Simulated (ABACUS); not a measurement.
# NiMoIrPdW (P3m1) in ABACUS: equation of state with PBE+D3

Aim: the equation of state of NiMoIrPdW with PBE+D3.

Everything below comes from runs of ABACUS 3.10.1. Logs are shortened: lines on timing, memory, paths and dates and some standing lists are left out, and cuts for length are marked.

## Step 1: The cell of the first run

Symmetry: P3m1, No. 156, trigonal system. The conventional cell has a = 2.714 Å, b = 2.714 Å, c = 21.435 Å, α = 90.00°, β = 90.00°, γ = 120.00°. Ir (site symmetry 3m) is surrounded by 3 Mo at 2.70 Å and 6 Ir at 2.71 Å and 3 W at 2.71 Å. Ir (site symmetry 3m) is surrounded by 3 Ni at 2.57 Å and 3 Mo at 2.61 Å and 6 Ir at 2.71 Å. W (site symmetry 3m) has 3 Ni at 2.52 Å and 6 W at 2.71 Å and 3 Ir at 2.71 Å as nearest neighbours. Around W (site symmetry 3m) lie 6 W at 2.71 Å and 6 Pd at 2.74 Å. Around Pd (site symmetry 3m) lie 6 Pd at 2.71 Å and 3 W at 2.74 Å and 3 Mo at 2.74 Å. Pd (site symmetry 3m) is surrounded by 6 Pd at 2.71 Å and 3 W at 2.74 Å and 3 Mo at 2.76 Å. Mo (site symmetry 3m) is surrounded by 3 Ir at 2.70 Å and 6 Mo at 2.71 Å and 3 Pd at 2.74 Å. Mo (site symmetry 3m) is surrounded by 3 Ir at 2.61 Å and 6 Mo at 2.71 Å and 3 Pd at 2.76 Å.

The cell was built by a generator and needn't be a form met in nature.

## Step 2: Equation of state, PBE+D3, collinear spin, ferromagnetic start, 13.67 Å³/atom (volume scaled by 0.94)

Input file run_abacus.py:

```python
"""ABACUS run from a structure file: ASE reads it, the script writes STRU, KPT and INPUT."""
import re
import subprocess
from ase.io import read
from ase.units import Bohr

atoms = read("POSCAR")
atoms = atoms[(-atoms.numbers).argsort(kind="stable")]  # ABACUS lists atoms element by element
pseudo = {'Ir': 'Ir.upf', 'W': 'W.upf', 'Pd': 'Pd.upf', 'Mo': 'Mo.upf', 'Ni': 'Ni.upf'}
orbital = {'Ir': 'Ir_confined-atom_7au_3s2p2d1f.orb', 'W': 'W_confined-atom_7au_3s2p2d1f.orb', 'Pd': 'Pd_confined-atom_7au_3s2p2d1f.orb', 'Mo': 'Mo_confined-atom_7au_3s2p2d1f.orb', 'Ni': 'Ni_confined-atom_7au_3s2p2d1f.orb'}
magmoms = [0.6, 0.6, 0.0, 0.0, 0.0, 0.0, 1.0, 1.0, 1.0, 1.0]
kmesh = [8, 8, 1]
params = {
    'suffix': 'NiMoIrPdW',
    'calculation': 'scf',
    'basis_type': 'lcao',
    'pseudo_dir': './',
    'orbital_dir': './',
    'symmetry': 1,
    'dft_functional': 'pbe',
    'ecutwfc': 100,
    'pseudo_rcut': 7,
    'nspin': 2,
    'nbands': 101,
    'ks_solver': 'genelpa',
    'smearing_method': 'fd',
    'smearing_sigma': 0.00367493,
    'scf_thr': 1e-07,
    'scf_nmax': 100,
    'mixing_type': 'broyden',
    'mixing_beta': 0.4,
    'cal_force': 1,
    'cal_stress': 1,
    'vdw_method': 'd3_0',
    'out_mul': 1,
}

symbols = atoms.get_chemical_symbols()
elements = list(dict.fromkeys(symbols))
lines = ["ATOMIC_SPECIES"] + [f"{e} {atoms.get_masses()[symbols.index(e)]:.4f} {pseudo[e]}" for e in elements]
if orbital:
    lines += ["", "NUMERICAL_ORBITAL"] + [orbital[e] for e in elements]
lines += ["", "LATTICE_CONSTANT", f"{1 / Bohr:.10f}", "", "LATTICE_VECTORS"]
lines += [" ".join(f"{x:.10f}" for x in v) for v in atoms.cell]
lines += ["", "ATOMIC_POSITIONS", "Direct"]
for e in elements:
    lines += ["", e, "0.0", str(symbols.count(e))]
    for i, p in enumerate(atoms.get_scaled_positions(wrap=False)):
        if symbols[i] == e:
            mag = "" if magmoms is None else " mag " + " ".join(str(x) for x in (magmoms[i] if isinstance(magmoms[i], list) else [magmoms[i]]))
            lines.append(" ".join(f"{x:.10f}" for x in p) + " 1 1 1" + mag)
open("STRU", "w").write("\n".join(lines) + "\n")
open("KPT", "w").write("K_POINTS\n0\nGamma\n%d %d %d 0 0 0\n" % tuple(kmesh))
open("INPUT", "w").write("INPUT_PARAMETERS\n" + "".join(f"{k:<20s}{v}\n" for k, v in params.items()))

done = subprocess.run(['mpirun', '-np', '4', 'abacus'])
if done.returncode:
    raise SystemExit(done.returncode)
log = open("OUT.NiMoIrPdW/running_scf.log").read()
print("final energy (eV):", re.findall(r"FINAL_ETOT_IS (\S+)", log))
```

Input file POSCAR:

```
NiMoIrPdW
1.0
    2.7139041308      0.0000000000      0.0000000000
   -1.3569520654      2.3503013589      0.0000000000
    0.0000000000      0.0000000000     21.4345391537
Ni Mo Pd Ir W
2 2 2 2 2
Direct
    0.3333300000      0.6666700000      0.0443300000
    0.6666700000      0.3333300000      0.9556200000
    0.6666700000      0.3333300000      0.3427000000
    0.6666700000      0.3333300000      0.7632000000
    0.3333300000      0.6666700000      0.4476800000
    0.3333300000      0.6666700000      0.6572300000
    0.3333300000      0.6666700000      0.2398800000
    0.3333300000      0.6666700000      0.8605000000
    0.6666700000      0.3333300000      0.1364600000
    0.6666700000      0.3333300000      0.5524000000
```

Potentials or basis: PseudoDojo NC SR 0.4.1 PBE standard, DZP LCAO (the cutoffs set its grid).

Run with:

```
$ OMP_NUM_THREADS=1 python run_abacus.py > log
```

running log:

```text
ABACUS v3.10.1

               Atomic-orbital Based Ab-initio Computation at UStc

 ------------------------------------------------------------------------------------

 READING GENERAL INFORMATION
                           global_out_dir = OUT.NiMoIrPdW/
                           global_in_card = INPUT
                               pseudo_dir = ./
                              orbital_dir = ./
                                    DSIZE = 4
                                    GSIZE = 1

 READING UNITCELL INFORMATION
                                    ntype = 5
                  lattice constant (Bohr) = 1.88973
              lattice constant (Angstrom) = 1

 READING ATOM TYPE 1
                               atom label = Ir
                      L=0, number of zeta = 3
                      L=1, number of zeta = 2
                      L=2, number of zeta = 2
                      L=3, number of zeta = 1
             number of atom for this type = 2
               magnetization of element 1 = 0.6

 READING ATOM TYPE 2
                               atom label = W
                      L=0, number of zeta = 3
                      L=1, number of zeta = 2
                      L=2, number of zeta = 2
                      L=3, number of zeta = 1
             number of atom for this type = 2
               magnetization of element 2 = 0

 READING ATOM TYPE 3
                               atom label = Pd
                      L=0, number of zeta = 3
                      L=1, number of zeta = 2
                      L=2, number of zeta = 2
                      L=3, number of zeta = 1
             number of atom for this type = 2
               magnetization of element 3 = 0

 READING ATOM TYPE 4
                               atom label = Mo
                      L=0, number of zeta = 3
                      L=1, number of zeta = 2
                      L=2, number of zeta = 2
                      L=3, number of zeta = 1
             number of atom for this type = 2
               magnetization of element 4 = 1

 READING ATOM TYPE 5
                               atom label = Ni
                      L=0, number of zeta = 3
                      L=1, number of zeta = 2
                      L=2, number of zeta = 2
                      L=3, number of zeta = 1
             number of atom for this type = 2
               magnetization of element 5 = 1

                        TOTAL ATOM NUMBER = 10
DIRECT COORDINATES
    atom                   x                   y                   z     mag                  vx                  vy                  vz
[... 480 lines left out ...]
 E_Fermi        1.7224312045         23.4348787948
----------------------------------------------------------

[... 48 further cycles ...]
 LCAO ALGORITHM --------------- ION=   1  ELEC=  59--------------------------------
          total magnetism (Bohr mag/cell) = -3.21278e-06
       absolute magnetism (Bohr mag/cell) = 5.12022e-06
                        nelec for spin up = 81
                      nelec for spin down = 81
[... 136 lines left out ...]
 Density error is 5.05290657839e-08
----------------------------------------------------------
     Energy           Rydberg                 eV
----------------------------------------------------------
 E_KohnSham     -2258.6505435205     -30730.5171826754
 E_KS(sigma->0) -2258.6478269940     -30730.4802224371
 E_Harris       -2258.6504993867     -30730.5165822040
 E_band         -78.0658014116       -1062.1397181340
 E_one_elec     -860.8539991309      -11712.5195342670
 E_Hartree      546.6315966381       7437.3044211156
 E_xc           -366.0109889111      -4979.8349798062
 E_Ewald        -1577.9372442605     -21468.9376083611
 E_entropy(-TS) -0.0054330529        -0.0739204767
 E_descf        0.0000000000         0.0000000000
 E_vdwD3        -0.4744748031        -6.4555608799
 E_exx          0.0000000000         0.0000000000
 E_Fermi        1.6870162442         22.9530335394
----------------------------------------------------------

 charge density convergence is achieved
 final etot is -30730.517183 eV
 EFERMI = 22.953033539 eV

 STATE ENERGY(eV) AND OCCUPATIONS    NSPIN == 2
SPIN UP :
 1/34 kpoint (Cartesian) = 0.0000 0.0000 0.0000 (3885 pws)
       1       -80.2674      0.0156250
       2       -79.9021      0.0156250
       3       -69.9170      0.0156250
       4       -69.8357      0.0156250
       5       -62.3271      0.0156250
       6       -62.2932      0.0156250
[... 608 lines left out ...]
     100        27.7009    1.79904e-43
     101        32.1861    1.98417e-82

[... levels at 62 further k points ...]

-------------------------------------------------
 Total Magnetism (uB)
-------------------------------------------------
                        Ir1        -0.0000000018
                        Ir2         0.0000000050
                         W1         0.0000000176
                         W2        -0.0000000055
                        Pd1        -0.0000000005
                        Pd2        -0.0000000054
                        Mo1        -0.0000000140
                        Mo2         0.0000000383
                        Ni1        -0.0000001478
                        Ni2        -0.0000003168
-------------------------------------------------

 correction force for each atom along direction 1 is -8.02328e-09
 correction force for each atom along direction 2 is 4.77690e-09
 correction force for each atom along direction 3 is 4.92612e-06
------------------------------------------------------------------------------------------
 TOTAL-FORCE (eV/Angstrom)
------------------------------------------------------------------------------------------
                       Ir1         0.0001735885        -0.0001070853         0.0737368380
                       Ir2         0.0001813383        -0.0001188153         0.7252495385
                        W1        -0.0001544926         0.0001031638         0.0068856725
                        W2        -0.0001226188         0.0000806262         0.0297759235
                       Pd1         0.0001273486        -0.0000831371        -0.1051875724
                       Pd2         0.0001182365        -0.0000763435         0.1352862535
                       Mo1        -0.0001534985         0.0000974043         0.1436281619
                       Mo2        -0.0001916059         0.0001224059        -0.6481368375
                       Ni1         0.0000948970        -0.0000713268        -0.3947598389
                       Ni2        -0.0000731932         0.0000531077         0.0335218609
------------------------------------------------------------------------------------------

----------------------------------------------------------------
 TOTAL-STRESS (KBAR)
----------------------------------------------------------------
        98.7528745858         0.0048204147         0.0016311642
         0.0048204147        98.7646966245        -0.0008642166
         0.0016311642        -0.0008642166       102.5510613072
----------------------------------------------------------------
 TOTAL-PRESSURE: 100.022878 KBAR

 --------------------------------------------
 !FINAL_ETOT_IS -30730.5171826753976347 eV
 --------------------------------------------
```

Run time: 5.8 min. Hardware: 4 MPI ranks of Intel Xeon 6975P-C (Granite Rapids), shared host; peak memory 1.9 GiB.

What came out:

```
Free energy                : -30730.5172 eV
Pressure                   : 10.0 GPa
Largest force              : 0.725 eV/Å
Band gap on the k mesh     : none (metal or under the smearing width)
Net moment                 : 0.00 μB per cell
Absolute moment            : 0.00 μB per cell
Mulliken charges           : Ir -0.18, -0.06; W +0.30, -0.08; Pd +0.12, +0.11; Mo -0.06, -0.03; Ni -0.13, +0.01 e
Dispersion energy per atom : -0.646 eV
```

Caveat: the atomic orbitals were generated for these runs and aren't a published set; Mulliken charges move with the basis; this set's palladium file may shift the pressure by some GPa; the basis of atomic orbitals isn't converged, which shifts pressures, moduli and gaps; pairwise dispersion overbinds metals, which lowers pressure and volume.
